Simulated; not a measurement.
**CH4ISi+: geometry optimisation**

The task: find the minimum of CH4ISi+ nearest to the start.

The runs use an electronic-structure code; RHF/def2-TZVP.

## Step 1: The system as given

7 atoms, charge 1, spin multiplicity 1.

Atoms are counted from 1 here; the program's logs count them from 0.

Bond lengths: Si1–C2 1.858 Å, Si1–I3 2.571 Å, Si1–H4 1.488 Å, Si1–H5 1.489 Å, C2–I3 2.252 Å, C2–H6 1.106 Å, C2–H7 1.105 Å. Angles: C2–Si1–I3 58.5°, C2–Si1–H4 118.0°, C2–Si1–H5 118.1°, I3–Si1–H4 109.5°, I3–Si1–H5 109.8°, H4–Si1–H5 122.4°, Si1–C2–I3 76.8°, Si1–C2–H6 120.2°, Si1–C2–H7 120.4°, I3–C2–H6 107.6°, I3–C2–H7 107.5°, H6–C2–H7 114.7°, Si1–I3–C2 44.7°.

As a file:

```xyz
7
CH4ISi
Si   -0.7019    0.2894   -0.6040
C     0.6020    0.1023    0.7068
I     0.6351   -1.8906   -0.3417
H    -2.1194    0.0520   -0.2171
H    -0.3256    0.9615   -1.8779
H     0.3121   -0.0788    1.7582
H     1.5977    0.5641    0.5758
```

## Step 2: Relaxation

Contents of input.yaml:

```yaml
crystal:
  periodic: [false, false, false]
  atoms:
    - { symbol: Si, position_ang: [-0.701888, 0.28945, -0.60403] }
    - { symbol: C, position_ang: [0.602049, 0.102286, 0.706753] }
    - { symbol: I, position_ang: [0.635092, -1.890627, -0.341701] }
    - { symbol: H, position_ang: [-2.119404, 0.052039, -0.21714] }
    - { symbol: H, position_ang: [-0.325638, 0.961539, -1.877873] }
    - { symbol: H, position_ang: [0.312099, -0.078757, 1.758225] }
    - { symbol: H, position_ang: [1.59768, 0.56408, 0.575767] }
total_charge: 1
basis:
  gaussian: { orbitals: def2-TZVP }
hamiltonian:
  xc: hf
output:
  forces: true
relax:
  f_tol: 0.003
  max_steps: 120
```

On the command line:

```
$ dft run input.yaml --threads 1 --pin off --max-ram 2560MiB --backend cpu --events-out ev --progress --plain --runs-dir out
```

Log:

```text
Warning: RAYON_NUM_THREADS=1 ignored (pool sized by the plan → 1); use --threads N
The last accepted step is kept in <dir> (removed where the run ends without a failure and the disk answers)
Engine: dft, x86_64-unknown-linux-gnu
Functional definition: HF
  exchange = exact_x
  correlation = 0
1197 factors; their error is unknown
mean field evaluation 1: about -17017.9148 eV, gradient 3.0e1 eV
mean field evaluation 2: about -17019.5633 eV, gradient 1.9e1 eV
mean field evaluation 4: about -17020.4079 eV, gradient 1.3e0 eV
mean field evaluation 8: about -17021.6316 eV, gradient 2.8e0 eV
mean field evaluation 16: about -17021.6360 eV, gradient 2.1e-5 eV
mean field -17021.63604248 eV, -625.5335868819 hartree, gradient 2.1e-5 eV, S^2 0.000000; 0 other end points of the search recorded, 0 dependent functions left out
the calculation of the forces begins
reference -17021.63604248 eV, -625.5335868819 hartree; 24, 24 occupied and 118, 118 virtual orbitals, 1197 factors
relax step   1: F+E_penalty+E_count = -17021.63604248 eV  Δ(F+E_penalty+E_count) = +0.000e0 eV  max|allowed force component| = 1.030e0 eV/Å  Δτ_max = 0.0000 Å  (36 SCF iters, accepted)
these checks for a lower state are left out or cut short: starts, cluster_reference, orbital_swaps, neighbouring_geometries, increment
1197 factors; their error is unknown
mean field -17021.69107133 eV, -625.5356091546 hartree, gradient 1.6e-5 eV, S^2 0.000000; 0 other end points of the search recorded, 0 dependent functions left out
the calculation of the forces begins
reference -17021.69107133 eV, -625.5356091546 hartree; 24, 24 occupied and 118, 118 virtual orbitals, 1197 factors
relax step   2: F+E_penalty+E_count = -17021.69107133 eV  Δ(F+E_penalty+E_count) = -5.503e-2 eV  max|allowed force component| = 3.702e-1 eV/Å  Δτ_max = 0.0450 Å  (41 SCF iters, accepted)
these checks for a lower state are left out or cut short: starts, cluster_reference, orbital_swaps, neighbouring_geometries, increment
1197 factors; their error is unknown
mean field evaluation 32: about -17021.7081 eV, gradient 1.5e-5 eV
mean field -17021.70811100 eV, -625.5362353511 hartree, gradient 1.5e-5 eV, S^2 0.000000; 0 other end points of the search recorded, 0 dependent functions left out
the calculation of the forces begins
reference -17021.70811100 eV, -625.5362353511 hartree; 24, 24 occupied and 118, 118 virtual orbitals, 1197 factors
relax step   3: F+E_penalty+E_count = -17021.70811100 eV  Δ(F+E_penalty+E_count) = -1.704e-2 eV  max|allowed force component| = 1.061e-1 eV/Å  Δτ_max = 0.0318 Å  (41 SCF iters, accepted)
these checks for a lower state are left out or cut short: starts, cluster_reference, orbital_swaps, neighbouring_geometries, increment
1197 factors; their error is unknown
mean field -17021.70917039 eV, -625.5362742829 hartree, gradient 1.5e-5 eV, S^2 0.000000; 0 other end points of the search recorded, 0 dependent functions left out
the calculation of the forces begins
reference -17021.70917039 eV, -625.5362742829 hartree; 24, 24 occupied and 118, 118 virtual orbitals, 1197 factors
relax step   4: F+E_penalty+E_count = -17021.70917039 eV  Δ(F+E_penalty+E_count) = -1.059e-3 eV  max|allowed force component| = 5.988e-2 eV/Å  Δτ_max = 0.0056 Å  (41 SCF iters, accepted)
these checks for a lower state are left out or cut short: starts, cluster_reference, orbital_swaps, neighbouring_geometries, increment
1197 factors; their error is unknown
mean field -17021.70950699 eV, -625.5362866529 hartree, gradient 1.6e-5 eV, S^2 0.000000; 0 other end points of the search recorded, 0 dependent functions left out
the calculation of the forces begins
reference -17021.70950699 eV, -625.5362866529 hartree; 24, 24 occupied and 118, 118 virtual orbitals, 1197 factors
relax step   5: F+E_penalty+E_count = -17021.70950699 eV  Δ(F+E_penalty+E_count) = -3.366e-4 eV  max|allowed force component| = 1.766e-2 eV/Å  Δτ_max = 0.0059 Å  (42 SCF iters, accepted)
these checks for a lower state are left out or cut short: starts, cluster_reference, orbital_swaps, neighbouring_geometries, increment
1197 factors; their error is unknown
mean field -17021.70956578 eV, -625.5362888133 hartree, gradient 1.6e-5 eV, S^2 0.000000; 0 other end points of the search recorded, 0 dependent functions left out
the calculation of the forces begins
reference -17021.70956578 eV, -625.5362888133 hartree; 24, 24 occupied and 118, 118 virtual orbitals, 1197 factors
relax step   6: F+E_penalty+E_count = -17021.70956578 eV  Δ(F+E_penalty+E_count) = -5.879e-5 eV  max|allowed force component| = 2.243e-3 eV/Å  Δτ_max = 0.0021 Å  (42 SCF iters, accepted)
1197 factors; their error is unknown
mean field evaluation 64: about -17020.4802 eV, gradient 1.3e0 eV
mean field -17021.70956578 eV, -625.5362888133 hartree, gradient 1.6e-5 eV, S^2 0.000000; 1 other end points of the search recorded, 0 dependent functions left out
the calculation of the forces begins
reference -17021.70956578 eV, -625.5362888133 hartree; 24, 24 occupied and 118, 118 virtual orbitals, 1197 factors
Total energy: -17021.70956578 eV, -625.5362888133 hartree
Atom 0 at    -0.690735     0.280705    -0.594959 Å, force     0.001262    -0.001549     0.000017 eV/Å
Atom 1 at     0.588280     0.119357     0.702196 Å, force    -0.001291     0.002243     0.000438 eV/Å
Atom 2 at     0.643469    -1.887840    -0.333008 Å, force    -0.000477    -0.000742    -0.000756 eV/Å
Atom 3 at    -2.081855     0.070834    -0.229631 Å, force     0.000027     0.000253     0.000309 eV/Å
Atom 4 at    -0.340255     0.948178    -1.837669 Å, force     0.000065     0.000310    -0.000206 eV/Å
Atom 5 at     0.316171    -0.080011     1.722912 Å, force     0.000755    -0.000355     0.000011 eV/Å
Atom 6 at     1.564915     0.548786     0.570160 Å, force    -0.000341    -0.000160     0.000187 eV/Å
Dipole moment:    -0.365530     0.950222     0.122536 e Å
```

It took 23 s on 1 thread of AMD EPYC 7R13 (Zen 3), shared host; peak memory 0.3 GiB.

Step by step:

```tsv
step	energy from step 1 (eV)	largest force component (eV/Å)
1	0.0000	1.0301
2	-0.0550	0.3702
3	-0.0721	0.1061
4	-0.0731	0.0599
5	-0.0735	0.0177
6	-0.0735	0.0022
```

Bond lengths before and after, largest changes first:

```tsv
bond	before (Å)	after (Å)	change (Å)
Si1–H5	1.489	1.454	-0.035
Si1–H4	1.488	1.454	-0.035
C2–H6	1.106	1.075	-0.031
C2–H7	1.105	1.075	-0.030
Si1–C2	1.858	1.829	-0.030
Si1–I3	2.571	2.560	-0.011
C2–I3	2.252	2.259	+0.007
```

## Step 3: Summary of results

| quantity | value |
| --- | --- |
| energy gained | 0.0735 eV |
| root mean square move | 0.033 Å |

Bond lengths: Si1–C2 1.829 Å, Si1–I3 2.560 Å, Si1–H4 1.454 Å, Si1–H5 1.454 Å, C2–I3 2.259 Å, C2–H6 1.075 Å, C2–H7 1.075 Å. Angles: C2–Si1–I3 59.2°, C2–Si1–H4 118.6°, C2–Si1–H5 118.6°, I3–Si1–H4 110.5°, I3–Si1–H5 110.5°, H4–Si1–H5 120.8°, Si1–C2–I3 76.7°, Si1–C2–H6 120.9°, Si1–C2–H7 120.9°, I3–C2–H6 106.1°, I3–C2–H7 106.0°, H6–C2–H7 114.9°, Si1–I3–C2 44.1°. No frequencies were computed here.
